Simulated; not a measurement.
The system is NiO2.

```xyz
3
Lattice="2.7988 0.0000 0.0000 -1.3994 2.4238 0.0000 0.0000 0.0000 4.6183" Properties=species:S:1:pos:R:3 pbc="T T T"
Ni    0.0000    0.0000    2.3091
O     0.0000    1.6159    1.3576
O     1.3994    0.8079    3.2607
```

The cell comes from a database or a generator and needn't be the stable form of this composition.

- Program: an electronic-structure code
- Task: single point
- Functional: PBEsol
- Potentials or basis: built-in PAW
- Cutoff: 420 eV (not typed: the program's choice for these potentials)
- k mesh: 11 × 11 × 6
- Occupations: fermi-dirac, width 0.05 eV
- Spin: collinear spin, ferromagnetic start
- Starting moments: [1.0, 0.0, 0.0] μB

On this cell: pressure -4.6 GPa; largest force 0.475 eV/Å; net moment 0.00 μB per cell; band gap on the k mesh 0.89 eV, indirect (least direct gap 1.15 eV).

The same run follows on a disturbed copy (atoms moved at random, drawn with an rms of 0.05 Å):

```
Ni O
1.0
     2.79878    0.00000    0.00000
    -1.39939    2.42382    0.00000
     0.00000    0.00000    4.61827
Ni O
1 2
Direct
  0.02051 0.02533 0.49286
  0.32709 0.67812 0.29194
  0.68161 0.33238 0.71194
```

Q: What does the disturbed cell give?

A: The energy moves by +32.7 meV/atom; pressure -6.0 GPa; largest force 1.644 eV/Å; net moment 0.00 μB per cell; band gap on the k mesh 0.79 eV, indirect (least direct gap 1.06 eV).

Forces in eV/Å, atoms in the order of the input:
```
Ni  -0.417 -0.988  1.246
O    0.692  0.374  0.082
O   -0.275  0.614 -1.327
```

Stress tensor (GPa, compression positive):
```
-5.51 -1.59 -4.66
-1.59 -5.81  1.38
-4.66  1.38 -6.74
```

Caveats: odd divisions of the mesh miss points on the zone boundary, where band edges often lie, so the gap on the mesh can be too wide; the PAW data sets come from PBE, with cores solved anew for the run's functional, which leaves a small shift of forces and pressure; the starting moments weren't kept.

A k mesh can miss the band edges.

Cost: of two timed runs behind this (PBEsol single point; inputs of 3 atoms), the shorter took 6.6 s of wall time and the longer 45 s, on one thread of Intel Xeon at 2.3 GHz. Launch command: `dft run input.yaml --threads 1 --pin off --max-ram 3584MiB --backend cpu --events-out ev --progress --plain --runs-dir out`. The hosts were shared with other jobs. The program was a development build.
